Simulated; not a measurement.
# Zr3Sc: one candidate structure

Where does Zr3Sc go from the start given, BiF3 (D0_3) type (Fm-3m, No. 225)?

Method: DFT PBE, scalar-relativistic, plane waves, PAW.

### Step 1. Starting point

It takes space group Fm-3m (No. 225, cubic). The conventional cell has a = 7.392 Å, b = 7.392 Å, c = 7.392 Å, α = 90.00°, β = 90.00°, γ = 90.00°. Zr (site symmetry m-3m) has 8 Zr at 3.20 Å as nearest neighbours. Zr (site symmetry -43m) is surrounded by 4 Zr at 3.20 Å and 4 Sc at 3.20 Å. Sc (site symmetry m-3m) is surrounded by 8 Zr at 3.20 Å.

As a file:

```cif
data_structure
_symmetry_space_group_name_H-M 'Fm-3m'
_symmetry_Int_Tables_number 225
_cell_length_a 7.3923
_cell_length_b 7.3923
_cell_length_c 7.3923
_cell_angle_alpha 90.000
_cell_angle_beta 90.000
_cell_angle_gamma 90.000
_cell_volume 403.95
loop_
_atom_site_label
_atom_site_type_symbol
_atom_site_symmetry_multiplicity
_atom_site_Wyckoff_symbol
_atom_site_fract_x
_atom_site_fract_y
_atom_site_fract_z
_atom_site_occupancy
Zr1 Zr 4 b 0.50000 0.00000 0.00000 1
Zr2 Zr 8 c 0.25000 0.75000 0.75000 1
Sc1 Sc 4 a 0.00000 0.00000 0.00000 1
```

### Step 2. A first look at the start

input.yaml

```yaml
crystal:
  lattice:
    - [0.0, 3.6961297559, 3.6961297559]
    - [3.6961297559, 0.0, 3.6961297559]
    - [3.6961297559, 3.6961297559, 0.0]
  atoms:
    - { symbol: Zr, position: [0.5, 0.5, 0.5] }
    - { symbol: Zr, position: [0.25, 0.25, 0.25] }
    - { symbol: Zr, position: [0.75, 0.75, 0.75] }
    - { symbol: Sc, position: [0.0, 0.0, 0.0] }
basis:
  ecutwfc: 420
kpoints:
  mp_grid: { grid: [4, 4, 4] }
hamiltonian:
  xc: pbe
scf:
  occupations: { method: gaussian, width: 0.1 }
  lower_state_search: "off"
output:
  forces: true
  stress: true
  eigenvalues: true
```

Launch:

```sh
dft run input.yaml --threads 1 --pin off --max-ram 2560MiB --backend cpu --events-out ev --progress --plain --runs-dir out
```

Standard output, cut to the lines that bear on the results:

```text
[...]
SCF converged after 6 iterations
Free energy (F): -14686.697674 eV
[...]
E sigma→0 (E₀):  -14686.681755 eV
Entropy (-TS):   -0.031837 eV (-7.959 meV/atom)
Fermi energy:    11.624376 eV
[...]
--- Forces (eV/Å), atoms counted from 1 ---
  atom   1  Zr     0.00000000     0.00000000    -0.00000000
  atom   2  Zr    -0.00000000     0.00000000     0.00000000
  atom   3  Zr     0.00000000     0.00000000     0.00000000
  atom   4  Sc    -0.00000000    -0.00000000    -0.00000000
[...]
--- Stress (GPa, compression-positive) ---
       -6.341985       0.000000      -0.000000
        0.000000      -6.341985       0.000000
       -0.000000      -0.000000      -6.341985
  P = ⅓ Tr σ = -6.3420 GPa (-63.420 kbar)
--- Band table (eV; the first three rows and the last of 8) ---
[...]
```

Wall time 1.3 s (1 thread of Arm Neoverse V2, shared host); peak memory 0.35 GiB.

Read-out: pressure -6.3 GPa, largest force 0.00 eV/Å, gap on this mesh none (metal). Stress or forces are large, so a loose relaxation on a coarse mesh comes first.

### Step 3. Coarse relaxation

input.yaml, as its differences from that of step 2:

```diff
@@ -23 +23,6 @@
   eigenvalues: true
+relax:
+  adjacent_minimum: "off"
+  f_tol: 0.04
+  max_steps: 70
+  cell: { stress_tol: 0.4 }
```

Launch:

```sh
dft run input.yaml --threads 1 --pin off --max-ram 2560MiB --backend cpu --events-out ev --progress --plain --runs-dir out
```

Standard output:

```text
Warning: RAYON_NUM_THREADS=1 ignored (pool sized by the plan → 1); use --threads N
Engine: dft, aarch64-unknown-linux-gnu
Pseudopotentials: kind: paw
Pseudopotential: Zr, paw, valence charge 12, recommended cutoff 420 eV (normal), Zr.paw
Pseudopotential: Sc, paw, valence charge 11, recommended cutoff 420 eV (normal), Sc.paw
Functional definition: PBE
  parameter kappa = 0.804
  parameter beta = 0.06672455060314922
  exchange = pbe_x(kappa = kappa, mu = beta*pi^2/3)
  correlation = pbe_c(beta = beta)
Crystal: 4 atoms, lattice volume = 100.988 Å³
Basis set: ecut = 420 eV, 1989 PW (Γ), exchange–correlation on 72×72×72 points (8 copies of the dense FFT grid, shifted against one another)
Bands: 29, of which v1, the nominal top of the filled ones, is band 24 counted from 1 (23 counted from 0)
Symmetry: 48 space group operations
Space group: Fm-3m (ITA 225), of the structure as read, at distance tolerance 4.7e-5 Å
k-points: 8 of 64
Non-local potential: Zr, projectors of the file, l = 0: 3, l = 1: 2, l = 2: 2, l = 3: 2
Non-local potential: Sc, projectors of the file, l = 0: 3, l = 1: 2, l = 2: 3, l = 3: 1
PAW form: soft (Blöchl's): semilocal exchange-correlation on the pseudo side does not see the compensation charge
PAW one-centre angular grid: Zr, 590 points (default); XC on 64 Gauss nodes
PAW one-centre angular grid: Sc, 590 points (default); XC on 64 Gauss nodes
Initial density: superposition of atomic densities (neutral atoms: chi_scale 0, normalization atom), corrected by the library's trained network
Initial wavefunctions: pseudopotential atomic-orbital guess
Functional: x = pbe(κ = 0.804, μ = 0.2195149727645171), c = pbe(β = 0.06672455060314922)
SCF iter   1: F=—  HF=-14686.706702 eV  |F-HF|=—  |Δ(HF+E_count)|=         —  Δρ=5.29e-3  dr2=5.92e-2  ethr=1.77e-3  ⟨swp⟩=4.0  Hψ=868  notcnv=0
preconditioner: auto → none  [insulator: Δε(μ)=0.120 eV  Ē_g=2.242 eV  σ=0.100 eV  W_gap=0.51  n_scr=14 (ndim 8)  ℏωp=14.3 eV  f_vac=0.000  D(μ)=6.51/eV (n_scr^D=64)  ε∞_Penn≈41.7]
SCF iter   2: F=—  HF=-14686.697702 eV  |F-HF|=—  |Δ(HF+E_count)|=   9.00e-3  Δρ=1.77e-3  dr2=1.91e-3  ethr=1.26e-4  ⟨swp⟩=2.0  Hψ=319  notcnv=0
SCF iter   3: F=—  HF=-14686.697661 eV  |F-HF|=—  |Δ(HF+E_count)|=   4.18e-5  Δρ=8.05e-4  dr2=3.59e-4  ethr=4.06e-6  ⟨swp⟩=2.0  Hψ=307  notcnv=0
SCF iter   4: F=—  HF=-14686.697690 eV  |F-HF|=—  |Δ(HF+E_count)|=   2.99e-5  Δρ=1.54e-4  dr2=5.92e-5  ethr=7.64e-7  ⟨swp⟩=2.0  Hψ=282  notcnv=0
SCF iter   5: F=—  HF=-14686.697674 eV  |F-HF|=—  |Δ(HF+E_count)|=   1.67e-5  Δρ=2.60e-5  dr2=3.17e-7  ethr=1.26e-7  ⟨swp⟩=2.0  Hψ=318  notcnv=0
SCF iter   6: F=-14686.697674 eV  HF=-14686.697674 eV  |F-HF|=6.95e-10  |Δ(HF+E_count)|=   4.95e-8  Δρ=5.36e-6  dr2=1.44e-8  ethr=2.13e-10  ⟨swp⟩=5.5  Hψ=936  notcnv=0
SCF 1 converged in 6 iterations: F = -14686.697674 eV  dr2 = 1.44e-8
relax step   1: F+E_penalty+E_count = -14686.69767378 eV  Δ(F+E_penalty+E_count) = +0.000e0 eV  max|allowed force component| = 1.590e-18 eV/Å  Δτ_max = 0.0000 Å  P = -6.342 GPa  Ω = 100.988 Å³  (6 SCF iters, dr2 threshold 1.00e-7 eV, accepted)
Crystal: 4 atoms, lattice volume = 86.927 Å³
Basis set: ecut = 420 eV, 1687 PW (Γ), exchange–correlation on 72×72×72 points (8 copies of the dense FFT grid, shifted against one another)
Initial density: handed on by an earlier stage of this run
Initial wavefunctions: those handed on with the density
iter 1 solved again at ethr=6.71e-5 eV; its pass at ethr=3.10e-3 eV (dr2=3.15e-2 eV) is discarded
SCF iter   1: F=—  HF=-14686.785239 eV  |F-HF|=—  |Δ(HF+E_count)|=         —  Δρ=3.85e-3  dr2=3.17e-2  ethr=6.71e-5  ⟨swp⟩=2.0  Hψ=1264  notcnv=0
preconditioner: auto → Kerker (q_TF=auto, 2.463 Å⁻¹)  [metal: Δε(μ)=0.076 eV  Ē_g=2.524 eV  σ=0.100 eV  W_gap=0.41  n_scr=14 (ndim 8)  ℏωp=15.4 eV  f_vac=0.000  D(μ)=6.20/eV (n_scr^D=64)]
SCF iter   2: F=—  HF=-14686.782559 eV  |F-HF|=—  |Δ(HF+E_count)|=   2.68e-3  Δρ=1.75e-3  dr2=6.49e-3  ethr=6.71e-5  ⟨swp⟩=1.4  Hψ=236  notcnv=0
SCF iter   3: F=—  HF=-14686.782122 eV  |F-HF|=—  |Δ(HF+E_count)|=   4.37e-4  Δρ=2.26e-4  dr2=4.32e-5  ethr=1.38e-5  ⟨swp⟩=2.0  Hψ=291  notcnv=0
SCF iter   4: F=—  HF=-14686.782121 eV  |F-HF|=—  |Δ(HF+E_count)|=   1.13e-6  Δρ=4.39e-5  dr2=3.53e-6  ethr=9.19e-8  ⟨swp⟩=2.0  Hψ=424  notcnv=0
iter 5 did not close the SCF: its close was put off for the readings that it lacked (scf_convergence_deferred on its scf_iter line)
SCF iter   5: F=-14686.782121 eV  HF=-14686.782121 eV  |F-HF|=2.16e-8  |Δ(HF+E_count)|=   1.47e-8  Δρ=9.64e-6  dr2=8.01e-8  ethr=7.50e-9  ⟨swp⟩=2.0  Hψ=285  notcnv=0
SCF iter   6: F=-14686.782121 eV  HF=-14686.782121 eV  |F-HF|=5.86e-10  |Δ(HF+E_count)|=  1.82e-12  Δρ=1.71e-6  dr2=2.46e-9  ethr=1.70e-10  ⟨swp⟩=2.8  Hψ=816  notcnv=0
SCF 2 converged in 6 iterations: F = -14686.782121 eV  dr2 = 2.46e-9
relax step   2: F+E_penalty+E_count = -14686.78212117 eV  Δ(F+E_penalty+E_count) = -8.445e-2 eV  max|allowed force component| = 2.625e-18 eV/Å  Δτ_max = 0.0000 Å  P = +5.824 GPa  Ω = 86.927 Å³  energy of the carried Pulay correction = +1.484e-3 eV  (6 SCF iters, dr2 threshold 4.00e-7 eV, accepted)
Crystal: 4 atoms, lattice volume = 93.135 Å³
Basis set: ecut = 420 eV, 1837 PW (Γ), exchange–correlation on 72×72×72 points (8 copies of the dense FFT grid, shifted against one another)
iter 1 solved again at ethr=1.72e-5 eV; its pass at ethr=3.10e-3 eV (dr2=8.09e-3 eV) is discarded
SCF iter   1: F=—  HF=-14686.878112 eV  |F-HF|=—  |Δ(HF+E_count)|=         —  Δρ=1.88e-3  dr2=8.11e-3  ethr=1.72e-5  ⟨swp⟩=1.0  Hψ=1216  notcnv=0
preconditioner: auto → Kerker (q_TF=auto, 2.434 Å⁻¹)  [metal: Δε(μ)=0.071 eV  Ē_g=2.382 eV  σ=0.100 eV  W_gap=0.37  n_scr=14 (ndim 8)  ℏωp=14.9 eV  f_vac=0.000  D(μ)=5.60/eV (n_scr^D=58)]
SCF iter   2: F=—  HF=-14686.877384 eV  |F-HF|=—  |Δ(HF+E_count)|=   7.27e-4  Δρ=8.42e-4  dr2=1.56e-3  ethr=1.72e-5  ⟨swp⟩=1.5  Hψ=238  notcnv=0
SCF iter   3: F=—  HF=-14686.877275 eV  |F-HF|=—  |Δ(HF+E_count)|=   1.09e-4  Δρ=1.25e-4  dr2=1.66e-5  ethr=3.33e-6  ⟨swp⟩=2.0  Hψ=287  notcnv=0
SCF iter   4: F=—  HF=-14686.877272 eV  |F-HF|=—  |Δ(HF+E_count)|=   2.99e-6  Δρ=2.45e-5  dr2=7.83e-7  ethr=3.53e-8  ⟨swp⟩=2.0  Hψ=426  notcnv=0
iter 5 did not close the SCF: its close was put off for the readings that it lacked (scf_convergence_deferred on its scf_iter line)
SCF iter   5: F=-14686.877272 eV  HF=-14686.877272 eV  |F-HF|=4.37e-10  |Δ(HF+E_count)|=   1.17e-7  Δρ=6.68e-6  dr2=3.65e-8  ethr=1.67e-9  ⟨swp⟩=1.9  Hψ=256  notcnv=0
SCF iter   6: F=-14686.877272 eV  HF=-14686.877272 eV  |F-HF|=1.01e-9  |Δ(HF+E_count)|=   2.93e-9  Δρ=1.40e-6  dr2=2.37e-9  ethr=7.77e-11  ⟨swp⟩=2.9  Hψ=763  notcnv=0
SCF 3 converged in 6 iterations: F = -14686.877272 eV  dr2 = 2.37e-9
relax step   3: F+E_penalty+E_count = -14686.87727241 eV  Δ(F+E_penalty+E_count) = -9.515e-2 eV  max|allowed force component| = 1.330e-17 eV/Å  Δτ_max = 0.0000 Å  P = -0.575 GPa  Ω = 93.135 Å³  energy of the carried Pulay correction = +8.023e-4 eV  (6 SCF iters, dr2 threshold 4.00e-7 eV, accepted)
Crystal: 4 atoms, lattice volume = 92.541 Å³
Basis set: ecut = 420 eV, 1807 PW (Γ), exchange–correlation on 72×72×72 points (8 copies of the dense FFT grid, shifted against one another)
iter 1 solved again at ethr=1.25e-7 eV; its pass at ethr=3.10e-3 eV (dr2=5.86e-5 eV) is discarded
SCF iter   1: F=—  HF=-14686.878491 eV  |F-HF|=—  |Δ(HF+E_count)|=         —  Δρ=1.62e-4  dr2=6.17e-5  ethr=1.25e-7  ⟨swp⟩=2.0  Hψ=1167  notcnv=0
preconditioner: auto → Kerker (q_TF=auto, 2.437 Å⁻¹)  [metal: Δε(μ)=0.072 eV  Ē_g=2.399 eV  σ=0.100 eV  W_gap=0.37  n_scr=14 (ndim 8)  ℏωp=14.9 eV  f_vac=0.000  D(μ)=5.55/eV (n_scr^D=58)]
SCF iter   2: F=—  HF=-14686.878481 eV  |F-HF|=—  |Δ(HF+E_count)|=   9.91e-6  Δρ=7.31e-5  dr2=1.21e-5  ethr=1.25e-7  ⟨swp⟩=1.4  Hψ=237  notcnv=0
iter 3 did not close the SCF: its close was put off for the readings that it lacked (scf_convergence_deferred on its scf_iter line)
SCF iter   3: F=-14686.878480 eV  HF=-14686.878480 eV  |F-HF|=2.44e-8  |Δ(HF+E_count)|=   8.30e-7  Δρ=1.04e-5  dr2=1.11e-7  ethr=2.57e-8  ⟨swp⟩=2.0  Hψ=288  notcnv=0
iter 4 did not close the SCF: its close was put off for the readings that it lacked (scf_convergence_deferred on its scf_iter line)
SCF iter   4: F=-14686.878480 eV  HF=-14686.878480 eV  |F-HF|=2.03e-9  |Δ(HF+E_count)|=   4.45e-9  Δρ=1.83e-6  dr2=5.21e-9  ethr=2.35e-10  ⟨swp⟩=2.0  Hψ=426  notcnv=0
iter 5 did not close the SCF: its close was put off for the readings that it lacked (scf_convergence_deferred on its scf_iter line)
SCF iter   5: F=-14686.878480 eV  HF=-14686.878480 eV  |F-HF|=3.27e-11  |Δ(HF+E_count)|=  4.77e-10  Δρ=4.29e-7  dr2=1.83e-10  ethr=1.11e-11  ⟨swp⟩=2.0  Hψ=279  notcnv=0
SCF iter   6: F=-14686.878480 eV  HF=-14686.878480 eV  |F-HF|=5.46e-12  |Δ(HF+E_count)|=  3.64e-12  Δρ=7.55e-8  dr2=4.49e-12  ethr=1.00e-12  ⟨swp⟩=1.1  Hψ=522  notcnv=0
SCF 4 converged in 6 iterations: F = -14686.878480 eV  dr2 = 4.49e-12
relax step   4: F+E_penalty+E_count = -14686.87848039 eV  Δ(F+E_penalty+E_count) = -1.208e-3 eV  max|allowed force component| = 6.505e-18 eV/Å  Δτ_max = 0.0000 Å  P = -0.040 GPa  Ω = 92.541 Å³  energy of the carried Pulay correction = +8.656e-4 eV  (6 SCF iters, dr2 threshold 4.00e-7 eV, accepted)
Initial wavefunctions: pseudopotential atomic-orbital guess (no wavefunctions were taken with the density)
iter 1 solved again at ethr=1.37e-8 eV; its pass at ethr=3.10e-3 eV (dr2=6.43e-6 eV) is discarded
SCF iter   1: F=—  HF=-14686.877693 eV  |F-HF|=—  |Δ(HF+E_count)|=         —  Δρ=9.38e-5  dr2=9.59e-7  ethr=1.37e-8  ⟨swp⟩=3.0  Hψ=1540  notcnv=0
preconditioner: auto → Kerker (q_TF=auto, 2.437 Å⁻¹)  [metal: Δε(μ)=0.072 eV  Ē_g=2.398 eV  σ=0.100 eV  W_gap=0.37  n_scr=14 (ndim 8)  ℏωp=14.9 eV  f_vac=0.000  D(μ)=5.56/eV (n_scr^D=58)]
SCF iter   2: F=—  HF=-14686.877691 eV  |F-HF|=—  |Δ(HF+E_count)|=   1.64e-6  Δρ=4.95e-5  dr2=2.69e-7  ethr=2.04e-9  ⟨swp⟩=1.8  Hψ=286  notcnv=0
iter 3 did not close the SCF: its close was put off for the readings that it lacked (scf_convergence_deferred on its scf_iter line)
SCF iter   3: F=-14686.877691 eV  HF=-14686.877691 eV  |F-HF|=4.58e-10  |Δ(HF+E_count)|=   4.31e-7  Δρ=2.18e-6  dr2=1.22e-9  ethr=5.73e-10  ⟨swp⟩=2.9  Hψ=424  notcnv=0
iter 4 did not close the SCF: its close was put off for the readings that it lacked (scf_convergence_deferred on its scf_iter line)
SCF iter   4: F=-14686.877691 eV  HF=-14686.877691 eV  |F-HF|=3.27e-11  |Δ(HF+E_count)|=  8.26e-10  Δρ=3.53e-7  dr2=1.03e-10  ethr=2.59e-12  ⟨swp⟩=2.2  Hψ=339  notcnv=0
iter 5 did not close the SCF: its close was put off for the readings that it lacked (scf_convergence_deferred on its scf_iter line)
SCF iter   5: F=-14686.877691 eV  HF=-14686.877691 eV  |F-HF|=0.00e0  |Δ(HF+E_count)|=  1.82e-11  Δρ=5.53e-8  dr2=3.60e-12  ethr=1.00e-12  ⟨swp⟩=1.0  Hψ=232  notcnv=0
SCF iter   6: F=-14686.877691 eV  HF=-14686.877691 eV  |F-HF|=1.82e-12  |Δ(HF+E_count)|=  5.46e-12  Δρ=1.24e-8  dr2=2.32e-13  ethr=1.00e-12  ⟨swp⟩=1.8  Hψ=536  notcnv=0
SCF 5 converged in 6 iterations: F = -14686.877691 eV  dr2 = 2.32e-13
relax step   5: F+E_penalty+E_count = -14686.87769138 eV  Δ(F+E_penalty+E_count) = +7.890e-4 eV  max|allowed force component| = 1.156e-17 eV/Å  Δτ_max = 0.0000 Å  P = -0.044 GPa  Ω = 92.541 Å³  stress off target by 4.43e-2 GPa  SCF on the basis re-selected at this cell (its energy is not comparable with the rows above)  (6 SCF iters)
basis re-selected at this cell: Δ(F+E_penalty+E_count) = +7.890e-4 eV, ΔP = -0.004 GPa vs the last step (what re-selecting the basis moved, of the pressure what is left beyond the Pulay correction that the steps carried, after the strain that the cell walked since its last selection, with what the two solves' SCF thresholds leave and, on support functions, any second-order correction that the steps lacked; it is no measure of the basis error at this ecutwfc). This SCF's stress stands 4.43e-2 GPa from its target on what of the cell is left free (relax.cell.stress_tol is 4.00e-1 GPa) and its largest allowed force component is 1.16e-17 eV/Å (relax.f_tol is 4.00e-2 eV/Å): within both
SCF converged after 6 iterations
Free energy (F): -14686.877691 eV
Harris-Foulkes:  -14686.877691 eV  (|F-HF|=1.82e-12)
Internal energy: -14686.849915 eV  (E = F + TS)
E sigma→0 (E₀):  -14686.863803 eV
Entropy (-TS):   -0.027776 eV (-6.944 meV/atom)
Fermi energy:    12.883941 eV
--- Per-component energies (eV) ---
  E_band       = -446.831506
  E_kinetic    = 1259.836627
  E_local      = -2691.967032  (includes V_loc(G=0)·N_el)
  E_nonlocal   = 326.436410
  E_hartree    = 859.102240
  E_xc         = -588.536768
  E_vxc        = -700.986808  (∫ρ·V_xc dr)
  E_paw        = -9818.383929  (= ΣΔE_a)
  E_vpaw       = -358.355254  (= ΣTr[D̂ρ^β])
  E_aug_tail   = 0.000087  (compensation charges beyond the density's cutoff)
  E_ewald      = -4033.337550
  E_smearing   = -0.027776  (= −TS)
  E_closure    = 0.000000  (closes the sum)
  Σ components = -14686.877691   (vs F -14686.877691, Δ=0.00e0)
--- Forces (eV/Å), atoms counted from 1 ---
  atom   1  Zr     0.00000000    -0.00000000    -0.00000000
  atom   2  Zr     0.00000000    -0.00000000     0.00000000
  atom   3  Zr    -0.00000000    -0.00000000    -0.00000000
  atom   4  Sc    -0.00000000     0.00000000     0.00000000
  max |Σ_I F_I| component: 2.24e-18 eV/Å
--- Stress (GPa, compression-positive) ---
       -0.044318       0.000000      -0.000000
        0.000000      -0.044318      -0.000000
        0.000000      -0.000000      -0.044318
  P = ⅓ Tr σ = -0.0443 GPa (-0.443 kbar)
--- Band table (eV; the first three rows and the last of 8) ---
  k-point 0: bands = ["-36.2874", "-35.5831", "-35.5259", "-35.2640", "-14.9573", "-14.9573", "-14.9573", "-13.7001", "-13.7001", "-13.7001", "-13.6884", "-13.6884", "-13.6884", "-13.1946", "-13.1946", "-13.1946", "7.5255", "10.6289", "10.6289", "12.1418", "12.1418", "12.1418", "12.6933", "12.6933", "12.6933", "14.1810", "14.1810", "14.1810", "16.2727"]
  k-point 1: bands = ["-36.2849", "-35.5708", "-35.5310", "-35.2745", "-14.9627", "-14.9627", "-14.9595", "-13.7756", "-13.7756", "-13.7725", "-13.6139", "-13.6139", "-13.5679", "-13.2441", "-13.1870", "-13.1870", "8.2570", "11.0719", "11.0719", "11.6453", "12.0815", "12.2062", "12.2062", "12.7022", "12.7022", "13.7743", "13.7743", "14.9532", "15.2765"]
  k-point 2: bands = ["-36.2823", "-35.5519", "-35.5418", "-35.2859", "-14.9679", "-14.9679", "-14.9566", "-13.8095", "-13.8095", "-13.7561", "-13.5952", "-13.5816", "-13.5816", "-13.2394", "-13.1789", "-13.1789", "9.9496", "10.1115", "11.8447", "11.8447", "12.3233", "12.3233", "12.4004", "12.6082", "12.6082", "12.7448", "13.0203", "13.0203", "16.2432"]
  k-point 7: bands = ["-36.2808", "-35.5435", "-35.5435", "-35.2947", "-14.9822", "-14.9648", "-14.9648", "-13.9263", "-13.7394", "-13.7394", "-13.6627", "-13.5172", "-13.5165", "-13.2229", "-13.2229", "-13.1580", "10.4783", "10.5658", "10.5658", "10.7679", "12.7997", "12.8986", "12.8986", "12.9775", "13.1300", "13.1300", "13.3308", "13.3963", "15.4855"]
--- Relaxed structure (4 steps of the walk, 4 accepted, 1 SCFs on fresh bases) ---
  F+E_penalty+E_count = -14686.87769138 eV   max|allowed force component| = 1.156e-17 eV/Å   (the final SCF, on the basis selected at the relaxed cell)
  cell:  # Å, volume = 92.5411 Å³
    - [-6.114446439474709e-34, 3.590058667056185, 3.5900586670561854]
    - [3.5900586670561854, -5.6049092361851485e-34, 3.5900586670561854]
    - [3.5900586670561854, 3.590058667056185, 1.0190744065791187e-34]
  atoms:
    - { symbol: Zr, position: [0.49999999999999994, 0.5, 0.5] }
    - { symbol: Zr, position: [0.24999999999999997, 0.25, 0.25] }
    - { symbol: Zr, position: [0.75, 0.7500000000000002, 0.7499999999999999] }
    - { symbol: Sc, position: [-3.587120197635474e-34, 3.52945950238516e-34, 1.5455125430575572e-34] }
```

It took 7.1 s on 1 thread of Arm Neoverse V2, shared host; peak memory 0.36 GiB.

Step by step:

| step | energy from step 1 (eV/cell) | largest force component (eV/Å) | pressure (GPa) | volume (Å³) |
| --- | --- | --- | --- | --- |
| 1 | 0.0000 | 0.0000 | -6.34 | 100.99 |
| 2 | -0.0844 | 0.0000 | 5.82 | 86.93 |
| 3 | -0.1796 | 0.0000 | -0.57 | 93.13 |
| 4 | -0.1808 | 0.0000 | -0.04 | 92.54 |
| 5 | -0.1800 | 0.0000 | -0.04 | 92.54 |

Step 1 is the start. Step 5 repeats the geometry before it on a plane-wave basis chosen anew for that cell, so its energy need not be comparable with the rows above.

Lengths and angles in the start's conventional setting:

|  | before | after | change |
| --- | --- | --- | --- |
| a (Å) | 7.392 | 7.180 | -2.9 % |
| b (Å) | 7.392 | 7.180 | -2.9 % |
| c (Å) | 7.392 | 7.180 | -2.9 % |
| volume (Å³/atom) | 25.25 | 23.14 | -8.4 % |
| shortest distance (Å) | 3.201 | 3.109 | -2.9 % |
| space group (0.01 Å) | Fm-3m | Fm-3m | same |

The run keeps the 48 symmetry operations of the start, so it could not have lowered the symmetry.

(Continued in part 2 of 3.)
